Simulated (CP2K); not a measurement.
# PBE/DZVP-MOLOPT-SR-GTH (core potential) run of C2H8BN (SMILES BN(C)C)

Aim: the energy change on altering one bond length of C2H8BN at PBE/DZVP-MOLOPT-SR-GTH (core potential), from 2 runs. 

The calculation is run with CP2K 2026.2.

### 1 Starting point

The species is C2H8BN (12 atoms), meant as a singlet with charge 0. SMILES: `BN(C)C`. The coordinates come from a PBE0-D4/def2-TZVP relaxation.

Bond lengths: B1–N2 1.385 Å, N2–C3 1.445 Å, N2–C4 1.445 Å, B1–H5 1.198 Å, B1–H6 1.198 Å, C3–H7 1.096 Å, C3–H8 1.088 Å, C3–H9 1.096 Å, C4–H10 1.096 Å, C4–H11 1.088 Å, C4–H12 1.096 Å. Some angles: B1–N2–C3 123.4°, B1–N2–C4 123.4°, C3–N2–C4 113.1°, N2–B1–H5 118.9°, N2–B1–H6 118.9°, N2–C3–H7 110.9°, N2–C3–H8 109.9°, N2–C3–H9 110.9°, N2–C4–H10 110.9°, N2–C4–H11 109.9°.

### 2 A single-point energy at PBE/DZVP-MOLOPT-SR-GTH (core potential)

Input file mol.inp:

```
&global
    project_name mol
    run_type ENERGY
    print_level MEDIUM
&end global
&force_eval
    method QS
    &dft
        basis_set_file_name BASIS_MOLOPT
        potential_file_name GTH_POTENTIALS
        ! Quickstep
        &qs
            method GPW
            eps_default 1.0E-10
        &end qs
        ! plane-wave cutoff in Ry
        &mgrid
            cutoff 400
            rel_cutoff 50
            ngrids 4
        &end mgrid
        ! cluster boundary conditions
        &poisson
            periodic NONE
            poisson_solver MULTIPOLE
        &end poisson
        &scf
            scf_guess ATOMIC
            eps_scf 1.0E-06
            max_scf 80
            added_mos 5
            &diagonalization
                algorithm STANDARD
            &end diagonalization
            &mixing
                method BROYDEN_MIXING
                alpha 0.3
                nbuffer 8
            &end mixing
        &end scf
        ! functional
        &xc
            &xc_functional PBE
            &end xc_functional
        &end xc
        ! extra output
        &print
            &moments
                periodic F
                reference COM
                max_moment 1
            &end moments
            &mo ON
                energies T
                occupation_numbers T
                ndigits 6
                &each
                    qs_scf 0
                &end each
                add_last NUMERIC
            &end mo
            &hirshfeld OFF
            &end hirshfeld
        &end print
    &end dft
    &subsys
        ! box in angstrom
        &cell
            abc 9.8 10.6 10.5
            periodic NONE
        &end cell
        &coord
            UNIT bohr
            B     -0.2161847     2.9680039     0.0372276
            N     -0.0160627     0.3590480     0.0092597
            C     -1.0922617    -1.2534553     1.9330009
            C      1.2901160    -1.0291448    -1.9466069
            H      0.7351035     4.1575864    -1.6366918
            H     -1.3349025     3.9627557     1.7347686
            H     -2.4585337    -2.5745629     1.1088913
            H     -2.0475183    -0.1088482     3.3501065
            H      0.3798350    -2.3763306     2.8625571
            H      0.0045353    -2.3419376    -2.9035642
            H      2.0590456     0.2777897    -3.3363115
            H      2.8421481    -2.1452171    -1.1483866
        &end coord
        &topology
            &center_coordinates
            &end center_coordinates
        &end topology
        &kind B
            basis_set DZVP-MOLOPT-SR-GTH-q3
            potential GTH-PBE-q3
        &end kind
        &kind N
            basis_set DZVP-MOLOPT-SR-GTH-q5
            potential GTH-PBE-q5
        &end kind
        &kind C
            basis_set DZVP-MOLOPT-SR-GTH-q4
            potential GTH-PBE-q4
        &end kind
        &kind H
            basis_set DZVP-MOLOPT-SR-GTH-q1
            potential GTH-PBE-q1
        &end kind
    &end subsys
&end force_eval
```

Launch:

```bash
$ OMP_NUM_THREADS=1 cp2k.psmp -i mol.inp > mol.out 2>&1
```

The program printed:

```text
CP2K| version string:                                       CP2K version 2026.2
[...]
 GLOBAL| Method name                                                        CP2K
[...]
 GLOBAL| Run type                                                         ENERGY
[...]
 DFT| Spin restricted Kohn-Sham (RKS) calculation                            RKS
 DFT| Multiplicity                                                             1
[...]
 DFT| Charge                                                                   0
[...]
 FUNCTIONAL| PBE:
 QS| Method:                                                                 GPW
[...]
 QS| Density cutoff [a.u.]:                                                200.0
[...]
 QS| Relative density cutoff [a.u.]:                                        25.0
[...]
                             - Atoms:                                         12
[...]
                             - Spherical basis functions:                     92
[...]
 Number of electrons:                                                         24
[...]
     1 NoMix/Diag. 0.30E+00    1.2     1.13447461       -27.7518274869 -2.78E+01
[...]
    16 Broy./Diag. 0.30E+00    1.5     0.00000065       -28.9118145323 -4.78E-06
  *** SCF run converged in    16 steps ***
[...]
  Overlap energy of the core charge distribution:               0.00000594160558
  Self energy of the core charge distribution:                -68.86386534792597
  Core Hamiltonian energy:                                     21.91476541819419
  Hartree energy:                                              28.04021629052356
  Exchange-correlation energy:                                -10.00293683464770
  Total energy:                                               -28.91181453225034
[...]
                     Mulliken Population Analysis
 #  Atom  Element  Kind  Atomic population                           Net charge
       1     B        1          3.344162                             -0.344162
       2     N        2          4.798163                              0.201837
       3     C        3          4.239975                             -0.239975
       4     C        3          4.240011                             -0.240011
       5     H        4          0.934996                              0.065004
       6     H        4          0.934992                              0.065008
       7     H        4          0.917792                              0.082208
       8     H        4          0.918253                              0.081747
       9     H        4          0.917810                              0.082190
      10     H        4          0.917798                              0.082202
      11     H        4          0.918262                              0.081738
      12     H        4          0.917786                              0.082214
[...]
  Dipole moment [Debye]
    X=  0.1581451E+00 Y= -0.2052045E+01 Z= -0.2165788E-01  Total=      2.0582433
 ENERGY| Total FORCE_EVAL ( QS ) energy [hartree]            -28.911814532250339
[...]
```

It took 25 s on 1 thread of Arm Neoverse V1, shared host; peak memory 1.4 GiB.

### 3 The distorted shape, same level

Input file qs.inp:

```
&FORCE_EVAL
  METHOD Quickstep
  &DFT
    BASIS_SET_FILE_NAME BASIS_MOLOPT
    POTENTIAL_FILE_NAME GTH_POTENTIALS
    CHARGE 0
    MULTIPLICITY 1
    &QS
      METHOD GPW
      EPS_DEFAULT 1.0E-10
    &END QS
    &MGRID
      CUTOFF 400
      REL_CUTOFF 50
      NGRIDS 4
    &END MGRID
    &POISSON
      PERIODIC NONE
      POISSON_SOLVER MULTIPOLE
    &END POISSON
    &SCF
      SCF_GUESS ATOMIC
      EPS_SCF 1.0E-06
      MAX_SCF 80
      ADDED_MOS 3
      &DIAGONALIZATION
        ALGORITHM STANDARD
      &END DIAGONALIZATION
      &MIXING
        METHOD BROYDEN_MIXING
        ALPHA 0.3
        NBUFFER 8
      &END MIXING
    &END SCF
    &XC
      &XC_FUNCTIONAL PBE
      &END XC_FUNCTIONAL
    &END XC
    &PRINT
      &MOMENTS
        PERIODIC F
        REFERENCE COM
        MAX_MOMENT 1
      &END MOMENTS
      &MO ON
        ENERGIES T
        OCCUPATION_NUMBERS T
        NDIGITS 6
        &EACH
          QS_SCF 0
        &END EACH
        ADD_LAST NUMERIC
      &END MO
      &HIRSHFELD OFF
      &END HIRSHFELD
    &END PRINT
  &END DFT
  &SUBSYS
    &CELL
      ABC [angstrom] 9.8 10.6 10.8
      PERIODIC NONE
    &END CELL
    &COORD
      UNIT bohr
      B      0.0703904     2.6246236    -0.3879003
      N      0.2705124     0.0156677    -0.4158682
      C     -0.8056866    -1.5968356     1.5078729
      C      1.5766911    -1.3725251    -2.3717348
      H      1.0216785     3.8142062    -2.0618197
      H     -1.0483275     3.6193754     1.3096407
      H     -2.1719586    -2.9179431     0.6837634
      H     -2.0475183    -0.1088482     3.3501065
      H      0.6664100    -2.7197108     2.4374292
      H      0.2911104    -2.6853178    -3.3286921
      H      2.3456207    -0.0655905    -3.7614394
      H      3.1287232    -2.4885973    -1.5735145
    &END COORD
    &TOPOLOGY
      &CENTER_COORDINATES
      &END CENTER_COORDINATES
    &END TOPOLOGY
    &KIND B
      BASIS_SET DZVP-MOLOPT-SR-GTH-q3
      POTENTIAL GTH-PBE-q3
    &END KIND
    &KIND N
      BASIS_SET DZVP-MOLOPT-SR-GTH-q5
      POTENTIAL GTH-PBE-q5
    &END KIND
    &KIND C
      BASIS_SET DZVP-MOLOPT-SR-GTH-q4
      POTENTIAL GTH-PBE-q4
    &END KIND
    &KIND H
      BASIS_SET DZVP-MOLOPT-SR-GTH-q1
      POTENTIAL GTH-PBE-q1
    &END KIND
  &END SUBSYS
&END FORCE_EVAL

&GLOBAL
  PROJECT qs
  RUN_TYPE ENERGY
  PRINT_LEVEL MEDIUM
&END GLOBAL
```

Launch:

```bash
$ OMP_NUM_THREADS=1 cp2k.psmp -i qs.inp > qs.out 2>&1
```

The program printed:

```text
CP2K| version string:                                       CP2K version 2026.2
[...]
 GLOBAL| Method name                                                        CP2K
[...]
 GLOBAL| Run type                                                         ENERGY
[...]
 DFT| Spin restricted Kohn-Sham (RKS) calculation                            RKS
 DFT| Multiplicity                                                             1
[...]
 DFT| Charge                                                                   0
[...]
 FUNCTIONAL| PBE:
 QS| Method:                                                                 GPW
[...]
 QS| Density cutoff [a.u.]:                                                200.0
[...]
 QS| Relative density cutoff [a.u.]:                                        25.0
[...]
                             - Atoms:                                         12
[...]
                             - Spherical basis functions:                     92
[...]
 Number of electrons:                                                         24
[...]
     1 NoMix/Diag. 0.30E+00    1.4     1.14155931       -27.6883231184 -2.77E+01
[...]
    20 Broy./Diag. 0.30E+00    1.7     0.00000034       -28.8748013592  1.39E-06
  *** SCF run converged in    20 steps ***
[...]
  Overlap energy of the core charge distribution:               0.00000561536772
  Self energy of the core charge distribution:                -68.86386534792597
  Core Hamiltonian energy:                                     21.69366660580334
  Hartree energy:                                              28.21727196329149
  Exchange-correlation energy:                                 -9.92188019574949
  Total energy:                                               -28.87480135921291
[...]
                     Mulliken Population Analysis
 #  Atom  Element  Kind  Atomic population                           Net charge
       1     B        1          3.348199                             -0.348199
       2     N        2          4.825023                              0.174977
       3     C        3          4.285625                             -0.285625
       4     C        3          4.238923                             -0.238923
       5     H        4          0.935397                              0.064603
       6     H        4          0.938672                              0.061328
       7     H        4          0.922516                              0.077484
       8     H        4          0.830338                              0.169662
       9     H        4          0.922543                              0.077457
      10     H        4          0.917436                              0.082564
      11     H        4          0.917916                              0.082084
      12     H        4          0.917411                              0.082589
[...]
  Dipole moment [Debye]
    X=  0.1894069E+00 Y= -0.2005194E+01 Z= -0.7719960E-01  Total=      2.0155989
 ENERGY| Total FORCE_EVAL ( QS ) energy [hartree]            -28.874801359212913
[...]
```

It took 34 s on 1 thread of Arm Neoverse V1, shared host; peak memory 1.5 GiB.

### 4 Summary of results

At PBE/DZVP-MOLOPT-SR-GTH (core potential):

| quantity | value |
| --- | --- |
| first shape: total energy | -28.91181 Eh |
| first shape: dipole moment | 2.06 D |
| first shape: HOMO energy | -6.09 eV |
| first shape: LUMO energy | -0.47 eV |
| first shape: HOMO–LUMO gap | 5.62 eV |
| distorted shape: total energy | -28.87480 Eh |
| distorted shape: dipole moment | 2.02 D |
| distorted shape: HOMO energy | -6.10 eV |
| distorted shape: LUMO energy | -0.48 eV |
| distorted shape: HOMO–LUMO gap | 5.62 eV |
| energy change with the C3–H8 bond stretched from 1.088 to 1.415 Å | 1.007 eV |

What this shows: With the C3–H8 bond stretched from 1.088 to 1.415 Å the energy rises by 1.01 eV (97 kJ/mol). The first shape isn't relaxed at this level, so the change isn't measured from a minimum.
